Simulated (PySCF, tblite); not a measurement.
# CH4AlCl: Lewis adducts, part 2 of 4

tblite 0.8.0 and PySCF 2.14.0. Atoms count from 0. Earlier steps stand in the parts before.

## 11. Single point (CH4AlCl): M06-2X/ma-def2-SVP

Geometry: PBE0-D3(BJ)/def2-SVP.

What the job is given:

```
{"job": {"kind": "sp", "xc": "M06-2X", "basis": "ma-def2-SVP", "grid": 3}, "charge": 0, "multiplicity": 1}
C     -0.869256    -0.215907    -0.286481
Al     0.886886     0.418244     0.245839
Cl     2.274196    -1.012281     0.947596
H     -1.524617     0.589448    -0.652088
H     -1.373977    -0.708737     0.561855
H     -0.783457    -0.976607    -1.080771
H      1.394841     1.915597     0.213891
```

The log of the run:

```text
coarse grid: 27736 points
cycle   1  E = -742.8847124105  dE = -4.426e-02  |g| = 3.005e-01  |ddm| = 2.354e+00
cycle   2  E = -742.8962341627  dE = -1.152e-02  |g| = 2.444e-01  |ddm| = 6.495e-01
cycle   3  E = -742.9130521235  dE = -1.682e-02  |g| = 1.747e-02  |ddm| = 2.991e-01
cycle   4  E = -742.9131388728  dE = -8.675e-05  |g| = 9.070e-03  |ddm| = 3.347e-02
cycle   5  E = -742.9131627294  dE = -2.386e-05  |g| = 1.036e-03  |ddm| = 1.078e-02
cycle   6  E = -742.9131631436  dE = -4.142e-07  |g| = 1.500e-04  |ddm| = 2.338e-03
final grid: 91416 points
cycle   7  E = -742.9129242883  dE = -3.835e-06  |g| = 1.678e-03  |ddm| = 1.110e-02
cycle   8  E = -742.9129246040  dE = -3.157e-07  |g| = 1.355e-03  |ddm| = 3.347e-03
cycle   9  E = -742.9129250884  dE = -4.844e-07  |g| = 7.442e-05  |ddm| = 1.592e-03
cycle  10  E = -742.9129250899  dE = -1.528e-09  |g| = 4.327e-05  |ddm| = 1.370e-04
converged SCF energy = -742.9129250899
```

Run time: 6 s. Hardware: 1 thread of Intel Xeon at 2.70GHz, shared host.

## 12. Relaxing the molecule with GFN2-xTB

This step treats CH5AlCl−, `[CH3][AlH2-][Cl]`.

What the job is given:

```
{"job": {"kind": "relax", "xc": "GFN2-xTB", "basis": "xTB"}, "charge": -1, "multiplicity": 1}
C     -0.853000    -0.222000    -0.291800
Al     0.876200     0.426900     0.222800
Cl     2.291600    -1.019900     0.950800
H     -1.527100     0.604100    -0.672700
H     -1.377200    -0.712600     0.573200
H     -0.794500    -0.978300    -1.089500
H      1.395300     1.921400     0.202900
H      1.879000     0.120900    -0.984100
```

The log of the run:

```text
step      E/eV     max force
  0    -287.38757    3.614
  1    -287.70200    2.386
  2    -288.13667    1.717
  3    -288.37756    1.837
  4    -288.55443    1.200
  5    -288.62307    0.932
  6    -288.67208    0.528
  7    -288.70376    0.526
  8    -288.72697    0.466
  9    -288.74952    0.505
 10    -288.76833    0.329
 11    -288.77987    0.298
 12    -288.78382    0.190
 13    -288.78599    0.162
 14    -288.78841    0.209
 15    -288.79177    0.260
 16    -288.79537    0.268
 17    -288.79803    0.155
 18    -288.79929    0.091
 19    -288.79995    0.085
 20    -288.80038    0.062
 21    -288.80067    0.065
 22    -288.80098    0.064
 23    -288.80145    0.090
 24    -288.80207    0.104
 25    -288.80275    0.089
 26    -288.80333    0.079
 27    -288.80373    0.056
 28    -288.80400    0.047
 29    -288.80419    0.042
 30    -288.80433    0.038
 31    -288.80446    0.032
 32    -288.80462    0.043
 33    -288.80478    0.043
 34    -288.80489    0.028
 35    -288.80496    0.026
 36    -288.80501    0.027
 37    -288.80505    0.018
 38    -288.80507    0.017
 39    -288.80509    0.014
 40    -288.80510    0.013
 41    -288.80512    0.013
 42    -288.80512    0.008
```

Along the way: (not every step is listed)

| step | energy from step 0 (eV) | largest force (eV/Å) |
| --- | --- | --- |
| 0 | 0.0000 | 3.6136 |
| 1 | -0.3144 | 2.3863 |
| 2 | -0.7491 | 1.7166 |
| 3 | -0.9900 | 1.8373 |
| 4 | -1.1669 | 1.1999 |
| 5 | -1.2355 | 0.9322 |
| 6 | -1.2845 | 0.5283 |
| 7 | -1.3162 | 0.5256 |
| 8 | -1.3394 | 0.4656 |
| 10 | -1.3808 | 0.3292 |
| 12 | -1.3963 | 0.1903 |
| 14 | -1.4008 | 0.2088 |
| 16 | -1.4078 | 0.2684 |
| 18 | -1.4117 | 0.0913 |
| 20 | -1.4128 | 0.0622 |
| 22 | -1.4134 | 0.0635 |
| 24 | -1.4145 | 0.1044 |
| 26 | -1.4158 | 0.0795 |
| 28 | -1.4164 | 0.0473 |
| 30 | -1.4168 | 0.0385 |
| 32 | -1.4171 | 0.0434 |
| 34 | -1.4173 | 0.0276 |
| 36 | -1.4174 | 0.0274 |
| 37 | -1.4175 | 0.0176 |
| 38 | -1.4175 | 0.0171 |
| 39 | -1.4175 | 0.0142 |
| 40 | -1.4175 | 0.0135 |
| 41 | -1.4176 | 0.0125 |
| 42 | -1.4176 | 0.0079 |

Close pairs (by a distance rule), those that changed most:

```
   bond  before (Å)  after (Å)  change (Å)
 C0–Al1       1.917      2.045      +0.128
Al1–Cl2       2.151      2.104      -0.047
  C0–H3       1.132      1.099      -0.033
  C0–H4       1.124      1.099      -0.025
 Al1–H6       1.582      1.605      +0.022
 Al1–H7       1.599      1.607      +0.008
  C0–H5       1.101      1.100      -0.001
```

The final coordinates are the input of the step that follows.

## 13. Infrared spectrum with GFN2-xTB

What the job is given:

```
{"job": {"kind": "ir", "xc": "GFN2-xTB", "basis": "xTB"}, "charge": -1, "multiplicity": 1}
C     -0.819636    -0.243742    -0.291290
Al     1.129258     0.334434    -0.068241
Cl     2.121692    -0.906673     1.311092
H     -1.449444     0.601983    -0.600824
H     -1.314416    -0.667196     0.594201
H     -0.943053    -0.997857    -1.082613
H      1.240806     1.828824     0.505591
H      1.925105     0.190688    -1.456362
```

The log of the run:

```text
mode    cm-1     km/mol
  1      19.8      0.75
  2     134.6      0.01
  3     303.7      6.14
  4     412.7     13.46
  5     474.7     13.02
  6     491.4     28.67
  7     543.1     17.59
  8     589.5    142.94
  9     722.1    919.26
 10     765.2    531.51
 11    1352.4      1.61
 12    1461.3    623.19
 13    1513.2    301.95
 14    1519.2      5.83
 15    1524.1      3.74
 16    2860.8    140.47
 17    2869.1    167.44
 18    2895.8     33.76
ZPE 122.334  H(298)-E 141.016  G(298)-E 45.186 kJ/mol  S 321.42 J/(mol K)
```

Which atoms move in the most intense modes:

```
cm⁻¹  km/mol                               atoms
 590   142.9  H5 21 %, H6 20 %, H7 19 %, C0 17 %
 722   919.3          H6 38 %, H7 38 %, Al1 15 %
 765   531.5                    H7 46 %, H6 43 %
1461   623.2                    H7 56 %, H6 40 %
1513   301.9                    H6 56 %, H7 40 %
2861   140.5                    H5 72 %, H3 11 %
2869   167.4                    H4 52 %, H3 40 %
2896    33.8           H3 43 %, H4 33 %, H5 21 %
```

## 14. Optimising the geometry at PBE0-D3(BJ)/def2-SVP

This step treats CH5AlCl−, `[CH3][AlH2-][Cl]`.

Settings changed since step 13:

```diff
@@ -1,2 +1,2 @@
-{"job": {"kind": "ir", "xc": "GFN2-xTB", "basis": "xTB"}, "charge": -1, "multiplicity": 1}
+{"job": {"xc": "PBE0", "basis": "def2-SVP", "d3": "d3bj", "grid": 1, "kind": "geom"}, "charge": -1, "multiplicity": 1}
 C     -0.819636    -0.243742    -0.291290
```

The log of the run:

```text
step   0  E = -743.28849737  max force = 0.023662
step   1  E = -743.29388668  max force = 0.003883
step   2  E = -743.29425452  max force = 0.001752
step   3  E = -743.29450078  max force = 0.001614
step   4  E = -743.29457388  max force = 0.002625
step   5  E = -743.29460460  max force = 0.001496
step   6  E = -743.29466749  max force = 0.000665
step   7  E = -743.29467344  max force = 0.000504
step   8  E = -743.29467517  max force = 0.000183
optimisation converged
```

It took 19 s on 1 thread of Intel Xeon at 2.70GHz, shared host.

Along the way:

```
step  energy from step 0 (eV)  largest force component (eV/Å)
   0                   0.0000                          1.2167
   1                  -0.1467                          0.1997
   2                  -0.1567                          0.0901
   3                  -0.1634                          0.0830
   4                  -0.1654                          0.1350
   5                  -0.1662                          0.0769
   6                  -0.1679                          0.0342
   7                  -0.1681                          0.0259
   8                  -0.1681                          0.0094
```

Distances of close pairs at the start and the end, largest changes first:

```
   bond  before (Å)  after (Å)  change (Å)
Al1–Cl2       2.104      2.234      +0.129
 C0–Al1       2.045      2.008      -0.037
 Al1–H6       1.605      1.639      +0.034
 Al1–H7       1.607      1.638      +0.032
  C0–H3       1.099      1.106      +0.007
  C0–H4       1.099      1.106      +0.006
  C0–H5       1.100      1.105      +0.005
```

The next job starts from the end point, and lists it.

```
                         at the end point                 value
  point group (found at 0.08 Å tolerance)                    Cs
rotational constants (GHz, main isotopes)  13.391, 3.415, 2.885
```

## 15. Single point (CH5AlCl−): M06-2X/ma-def2-SVP

Geometry: PBE0-D3(BJ)/def2-SVP.

What the job is given:

```
{"job": {"kind": "sp", "xc": "M06-2X", "basis": "ma-def2-SVP", "grid": 3}, "charge": -1, "multiplicity": 1}
C     -0.772736    -0.364897    -0.166070
Al     1.053277     0.469226    -0.211461
Cl     2.376939    -0.788492     1.075037
H     -1.499948     0.192084    -0.786601
H     -1.180829    -0.399192     0.860842
H     -0.755848    -1.404661    -0.540882
H      1.025971     1.983271     0.414652
H      1.673888     0.469963    -1.727848
```

The log of the run:

```text
coarse grid: 30208 points
cycle   1  E = -743.5297896711  dE = -2.919e-01  |g| = 3.439e-01  |ddm| = 2.360e+00
cycle   2  E = -743.5482778797  dE = -1.849e-02  |g| = 2.862e-01  |ddm| = 8.384e-01
cycle   3  E = -743.5703329891  dE = -2.206e-02  |g| = 2.674e-02  |ddm| = 2.941e-01
cycle   4  E = -743.5705285455  dE = -1.956e-04  |g| = 1.258e-02  |ddm| = 4.604e-02
cycle   5  E = -743.5705730304  dE = -4.448e-05  |g| = 1.660e-03  |ddm| = 1.663e-02
cycle   6  E = -743.5705740437  dE = -1.013e-06  |g| = 3.892e-04  |ddm| = 3.835e-03
final grid: 101224 points
cycle   7  E = -743.5703172243  dE = -4.641e-06  |g| = 1.836e-03  |ddm| = 1.244e-02
cycle   8  E = -743.5703176084  dE = -3.841e-07  |g| = 1.515e-03  |ddm| = 3.953e-03
cycle   9  E = -743.5703182032  dE = -5.948e-07  |g| = 1.288e-04  |ddm| = 1.588e-03
cycle  10  E = -743.5703182078  dE = -4.573e-09  |g| = 4.995e-05  |ddm| = 2.045e-04
converged SCF energy = -743.5703182078
```

Run time: 9.1 s. Hardware: 1 thread of Intel Xeon at 2.70GHz, shared host.

## 16. Single point (CH5AlCl−): M06-2X/ma-def2-SVP in dichloromethane

Geometry: PBE0-D3(BJ)/def2-SVP.

Settings changed since step 15:

```diff
@@ -1,2 +1,2 @@
-{"job": {"kind": "sp", "xc": "M06-2X", "basis": "ma-def2-SVP", "grid": 3}, "charge": -1, "multiplicity": 1}
+{"job": {"kind": "sp", "xc": "M06-2X", "basis": "ma-def2-SVP", "grid": 3, "solvent": "dichloromethane"}, "charge": -1, "multiplicity": 1}
 C     -0.772736    -0.364897    -0.166070
```

The log of the run:

```text
final grid: 101224 points
cycle   1  E = -743.6445439910  dE = -1.070e-03  |g| = 1.102e-02  |ddm| = 2.133e-01
cycle   2  E = -743.6446039727  dE = -5.998e-05  |g| = 6.120e-03  |ddm| = 5.170e-02
cycle   3  E = -743.6446159557  dE = -1.198e-05  |g| = 1.935e-03  |ddm| = 1.025e-02
cycle   4  E = -743.6446177221  dE = -1.766e-06  |g| = 6.953e-04  |ddm| = 6.849e-03
cycle   5  E = -743.6446179309  dE = -2.088e-07  |g| = 1.050e-04  |ddm| = 1.985e-03
cycle   6  E = -743.6446179366  dE = -5.700e-09  |g| = 3.053e-05  |ddm| = 2.989e-04
converged SCF energy = -743.6446179366
```

Wall time 5.4 s (1 thread of Intel Xeon at 2.70GHz, shared host); peak memory 0.56 GiB.

## 17. Single point (CH₄AlCl): M06-2X/ma-def2-SVP in dichloromethane

Geometry: PBE0-D3(BJ)/def2-SVP.

What the job is given:

```
{"job": {"kind": "sp", "xc": "M06-2X", "basis": "ma-def2-SVP", "grid": 3, "solvent": "dichloromethane"}, "charge": 0, "multiplicity": 1}
C     -0.869256    -0.215907    -0.286481
Al     0.886886     0.418244     0.245839
Cl     2.274196    -1.012281     0.947596
H     -1.524617     0.589448    -0.652088
H     -1.373977    -0.708737     0.561855
H     -0.783457    -0.976607    -1.080771
H      1.394841     1.915597     0.213891
```

The log of the run:

```text
final grid: 91416 points
cycle   1  E = -742.9203739048  dE = -6.960e-04  |g| = 1.785e-02  |ddm| = 1.619e-01
cycle   2  E = -742.9204482599  dE = -7.436e-05  |g| = 1.091e-02  |ddm| = 5.983e-02
cycle   3  E = -742.9204843902  dE = -3.613e-05  |g| = 1.348e-03  |ddm| = 1.621e-02
cycle   4  E = -742.9204851315  dE = -7.413e-07  |g| = 5.219e-04  |ddm| = 3.846e-03
cycle   5  E = -742.9204852469  dE = -1.154e-07  |g| = 1.407e-04  |ddm| = 1.667e-03
cycle   6  E = -742.9204852526  dE = -5.694e-09  |g| = 2.397e-05  |ddm| = 1.696e-04
converged SCF energy = -742.9204852526
```

Wall time 4.4 s (1 thread of Intel Xeon at 2.70GHz, shared host).

## 18. Single point (F−): M06-2X/ma-def2-SVP in dichloromethane

Geometry: atom.

What the job is given:

```
{"job": {"kind": "sp", "xc": "M06-2X", "basis": "ma-def2-SVP", "grid": 3, "solvent": "dichloromethane"}, "charge": -1, "multiplicity": 1}
F      0.000000     0.000000     0.000000
```

The log of the run:

```text
final grid: 14264 points
cycle   1  E = -99.8620151821  dE = -1.516e-04  |g| = 1.840e-02  |ddm| = 4.582e-02
cycle   2  E = -99.8619832378  dE =  3.194e-05  |g| = 2.239e-02  |ddm| = 1.949e-02
cycle   3  E = -99.8620674412  dE = -8.420e-05  |g| = 7.670e-04  |ddm| = 1.190e-02
cycle   4  E = -99.8620675322  dE = -9.099e-08  |g| = 1.144e-05  |ddm| = 3.759e-04
cycle   5  E = -99.8620675322  dE = -4.796e-11  |g| = 7.487e-07  |ddm| = 1.539e-05
converged SCF energy = -99.8620675322
```

Run time: 0.14 s. Hardware: 1 thread of Intel Xeon at 2.70GHz, shared host.

## 19. Optimising the geometry with GFN2-xTB

This step treats C3H10AlClO, `C[O+](C)[AlH-]([CH3])[Cl]`.

What the job is given:

```
{"job": {"kind": "relax", "xc": "GFN2-xTB", "basis": "xTB"}, "charge": 0, "multiplicity": 1}
C     -0.853000    -0.222000    -0.291800
Al     0.876200     0.426900     0.222800
Cl     2.291600    -1.019900     0.950800
H     -1.527100     0.604100    -0.672700
H     -1.377200    -0.712600     0.573200
H     -0.794500    -0.978300    -1.089500
H      1.395300     1.921400     0.202900
O      2.097000     0.052800    -1.258600
C      1.652400    -0.432400    -2.497100
C      3.454900     0.218000    -1.205100
H      0.544200    -0.541600    -2.452100
H      1.876900     0.268000    -3.321600
H      2.073600    -1.408400    -2.734700
H      4.021400    -0.728100    -1.398200
H      3.716400     0.604800    -0.207000
H      3.813500     0.962300    -1.935800
```

The log of the run:

```text
step      E/eV     max force
  0    -578.21594    2.387
  1    -578.49225    1.886
  2    -578.67620    1.465
  3    -578.82460    1.147
  4    -578.94921    0.754
  5    -579.00905    0.756
  6    -579.04918    0.603
  7    -579.09281    0.619
  8    -579.13017    0.563
  9    -579.15915    0.379
 10    -579.17641    0.253
 11    -579.18516    0.231
 12    -579.19079    0.189
 13    -579.19481    0.176
 14    -579.19833    0.181
 15    -579.20226    0.204
 16    -579.20625    0.198
 17    -579.20976    0.198
 18    -579.21241    0.147
 19    -579.21425    0.094
 20    -579.21569    0.104
 21    -579.21708    0.120
 22    -579.21862    0.137
 23    -579.22023    0.108
 24    -579.22159    0.080
 25    -579.22258    0.071
 26    -579.22340    0.070
 27    -579.22425    0.077
 28    -579.22508    0.071
 29    -579.22577    0.065
 30    -579.22635    0.065
 31    -579.22692    0.072
 32    -579.22751    0.060
 33    -579.22811    0.059
 34    -579.22870    0.056
 35    -579.22926    0.063
 36    -579.22976    0.050
 37    -579.23014    0.046
 38    -579.23043    0.038
 39    -579.23067    0.031
 40    -579.23089    0.034
 41    -579.23111    0.037
 42    -579.23133    0.039
 43    -579.23156    0.043
 44    -579.23188    0.051
 45    -579.23240    0.075
 46    -579.23317    0.090
 47    -579.23402    0.082
 48    -579.23466    0.059
 49    -579.23503    0.052
 50    -579.23529    0.051
 51    -579.23557    0.053
 52    -579.23593    0.054
 53    -579.23636    0.058
 54    -579.23689    0.080
 55    -579.23747    0.080
 56    -579.23824    0.074
 57    -579.23899    0.077
 58    -579.24001    0.076
 59    -579.24047    0.071
 60    -579.24105    0.055
 61    -579.24140    0.059
 62    -579.24175    0.045
 63    -579.24196    0.032
 64    -579.24216    0.041
 65    -579.24235    0.045
 66    -579.24260    0.042
 67    -579.24289    0.041
 68    -579.24322    0.043
 69    -579.24353    0.050
 70    -579.24383    0.044
 71    -579.24415    0.049
 72    -579.24449    0.052
 73    -579.24470    0.029
 74    -579.24478    0.017
 75    -579.24483    0.018
 76    -579.24489    0.023
 77    -579.24499    0.030
 78    -579.24514    0.032
 79    -579.24534    0.029
 80    -579.24551    0.028
 81    -579.24563    0.025
 82    -579.24571    0.018
 83    -579.24578    0.020
 84    -579.24582    0.013
 85    -579.24584    0.012
 86    -579.24586    0.011
 87    -579.24588    0.012
 88    -579.24593    0.016
 89    -579.24601    0.025
 90    -579.24615    0.031
 91    -579.24630    0.027
 92    -579.24639    0.017
 93    -579.24641    0.015
 94    -579.24643    0.012
 95    -579.24644    0.010
 96    -579.24647    0.011
 97    -579.24650    0.012
 98    -579.24652    0.010
 99    -579.24653    0.010
100    -579.24655    0.009
```

Along the way: (not every step is listed)

| step | energy from step 0 (eV) | largest force (eV/Å) |
| --- | --- | --- |
| 0 | 0.0000 | 2.3873 |
| 1 | -0.2763 | 1.8863 |
| 2 | -0.4603 | 1.4653 |
| 3 | -0.6087 | 1.1470 |
| 4 | -0.7333 | 0.7536 |
| 5 | -0.7931 | 0.7561 |
| 6 | -0.8332 | 0.6029 |
| 7 | -0.8769 | 0.6186 |
| 8 | -0.9142 | 0.5628 |
| 16 | -0.9903 | 0.1975 |
| 24 | -1.0056 | 0.0804 |
| 32 | -1.0116 | 0.0605 |
| 40 | -1.0149 | 0.0338 |
| 48 | -1.0187 | 0.0594 |
| 56 | -1.0223 | 0.0735 |
| 64 | -1.0262 | 0.0405 |
| 72 | -1.0285 | 0.0516 |
| 80 | -1.0296 | 0.0279 |
| 88 | -1.0300 | 0.0163 |
| 95 | -1.0305 | 0.0103 |
| 96 | -1.0305 | 0.0114 |
| 97 | -1.0306 | 0.0117 |
| 98 | -1.0306 | 0.0105 |
| 99 | -1.0306 | 0.0100 |
| 100 | -1.0306 | 0.0093 |

Distances of close pairs at the start and the end, largest changes first:

```
   bond  before (Å)  after (Å)  change (Å)
Al1–Cl2       2.151      2.058      -0.093
 C0–Al1       1.917      2.002      +0.085
  O7–C9       1.369      1.411      +0.043
  C0–H3       1.132      1.094      -0.038
  C0–H4       1.124      1.096      -0.028
 Al1–H6       1.582      1.555      -0.028
 C8–H10       1.114      1.087      -0.027
 C9–H13       1.120      1.094      -0.026
```

The end geometry stands in the next job.

## 20. Infrared spectrum with GFN2-xTB

What the job is given:

```
{"job": {"kind": "ir", "xc": "GFN2-xTB", "basis": "xTB"}, "charge": 0, "multiplicity": 1}
C     -0.819270    -0.209904    -0.309918
Al     1.052087     0.157554     0.299486
Cl     2.030499    -1.156789     1.545204
H     -1.193004     0.518124    -1.036515
H     -1.476977    -0.111800     0.561270
H     -1.039041    -1.203554    -0.718934
H      1.483803     1.630081     0.548893
O      2.078200    -0.013796    -1.366291
C      1.667127    -0.457260    -2.639753
C      3.446707     0.325969    -1.302536
H      0.609460    -0.697274    -2.562903
H      1.812804     0.329611    -3.386418
H      2.226609    -1.348767    -2.938324
H      4.073768    -0.541549    -1.527077
H      3.633775     0.657692    -0.280985
H      3.674961     1.136658    -1.999768
```

The log of the run:

```text
mode    cm-1     km/mol
  1      41.5      0.24
  2      96.2      2.35
  3     113.2      0.64
  4     122.9      0.39
  5     142.8      0.88
  6     171.3      2.06
  7     188.8      0.66
  8     214.7      0.35
  9     254.0     13.27
 10     272.4      3.49
 11     436.7     13.86
 12     453.2     20.26
 13     505.3     45.04
 14     515.2      5.60
 15     618.3     46.87
 16     648.7    363.31
 17     689.4    519.89
 18     935.7     71.22
 19    1060.1     10.75
 20    1117.1      0.21
 21    1131.4     44.86
 22    1150.4      3.33
 23    1214.2      3.34
 24    1344.8     13.67
 25    1390.6     11.49
 26    1400.3      3.23
 27    1445.4      5.93
 28    1455.6     18.95
 29    1465.8      8.21
 30    1476.3      2.97
 31    1479.9      2.70
 32    1493.4      1.49
 33    1730.2    273.46
 34    2905.4     46.00
 35    2925.4     62.67
 36    2943.0     19.99
 37    2949.5     37.35
 38    2957.2     18.75
 39    2960.9     20.40
 40    2965.6     28.47
 41    3004.5      6.38
 42    3046.5      0.51
ZPE 319.607  H(298)-E 350.269  G(298)-E 226.652 kJ/mol  S 414.61 J/(mol K)
```

Which atoms move in the most intense modes:

| cm⁻¹ | km/mol | atoms |
| --- | --- | --- |
| 505 | 45.0 | H6 26 %, Al1 20 %, H5 18 %, Cl2 16 % |
| 618 | 46.9 | C0 37 %, Al1 29 %, H5 17 %, H6 12 % |
| 649 | 363.3 | H6 64 %, H4 10 % |
| 689 | 519.9 | H6 52 %, Al1 21 %, H3 10 % |
| 936 | 71.2 | C9 28 %, C8 25 %, O7 22 %, H14 12 % |
| 1730 | 273.5 | H6 97 % |
| 2905 | 46.0 | H5 81 %, H4 12 % |
| 2925 | 62.7 | H4 57 %, H3 28 % |

(Continued in part 3 of 4.)
